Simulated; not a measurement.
**C2HIO: vertical spin-state energies**

Which spin state of C2HIO lies lowest at this geometry? A script is to give vertical spin-state energies; the system is C2HIO.

Computed with an electronic-structure code, driven from Python. Level of theory: r2SCAN/def2-SVP.

## 1. The system

Bond lengths: I1–C2 1.840 Å, C2–C3 1.260 Å, C2–O4 1.415 Å, C3–O4 1.298 Å, C3–H5 1.080 Å. Angles: I1–C2–C3 156.9°, I1–C2–O4 145.4°, C3–C2–O4 57.7°, C2–C3–O4 67.1°, C2–C3–H5 157.1°, O4–C3–H5 135.7°, C2–O4–C3 55.2°.

Input file c2hio.xyz:

```xyz
5

I    -2.14810   -0.55330    0.67380
C    -0.50220   -0.01150    0.05550
C     0.75020   -0.03860   -0.08290
O     0.18850    0.91500   -0.76020
H     1.76150   -0.38520    0.07240
```

## 2. The code

spin_c2hio.py

```python
'''Vertical spin-state energies of C2HIO.'''

import dft

geometry = dft.Crystal.molecule_from_extxyz('c2hio.xyz')

calc = (
    geometry.calculation()
    .basis(gaussian='def2-SVP')
    .functional('r2scan')
)
found = {}
for unpaired in [0, 2]:
    r = calc.spin('collinear', total=unpaired).run(threads=1, pin='off').report
    s = unpaired / 2
    found[unpaired] = r['free_energy_ev']
    print(f'2S+1 = {unpaired + 1}: E = {found[unpaired]:.5f} eV, <S^2> = {abs(r["mean_field"]["state"]["spin_squared"]):.3f} (pure state {s * (s + 1):.2f})')
lowest = min(found, key=found.get)
for unpaired, e in found.items():
    print(f'multiplicity {unpaired + 1}: {96.485332 * (e - found[lowest]):.1f} kJ/mol above the lowest')
```

## 3. The run

The run is started by

```bash
> python spin_c2hio.py
```

The log of the run:

```text
2S+1 = 1: E = -12229.82318 eV, <S^2> = 0.000 (pure state 0.00)
2S+1 = 3: E = -12228.27421 eV, <S^2> = 2.010 (pure state 2.00)
multiplicity 1: 0.0 kJ/mol above the lowest
multiplicity 3: 149.5 kJ/mol above the lowest
```

Run time: 33 s. Hardware: 1 thread of Arm Neoverse N1, shared host; peak memory 0.25 GiB.

## 4. The runs side by side

The 2 runs, in the order started:

| run | 2S+1 | energy from run 1 (eV) | <S²> | SCF cycles | CPU time (s) |
| --- | --- | --- | --- | --- | --- |
| 1 | 1 | 0.0000 | 0.00 | 27 | 22 |
| 2 | 3 | 1.5490 | 2.01 | 21 | 10 |

## 5. Outcome

```
        quantity             value
   runs compared                 2
          lowest  run 1 (2S+1 = 1)
next above it by          1.549 eV
```

In order: multiplicity 1 (+0.00 eV) and multiplicity 3 (+1.55 eV), all at the one geometry. Reading the output:
- The geometry is a force-field or estimated start, not a minimum of this method, and the basis set is short of its limit. All parts are taken at fixed geometry, without zero-point energy.
- def2 sets replace the cores of elements past krypton by effective core potentials.
- Spin-orbit coupling, which mixes and shifts the spin states of heavy atoms, is left out.
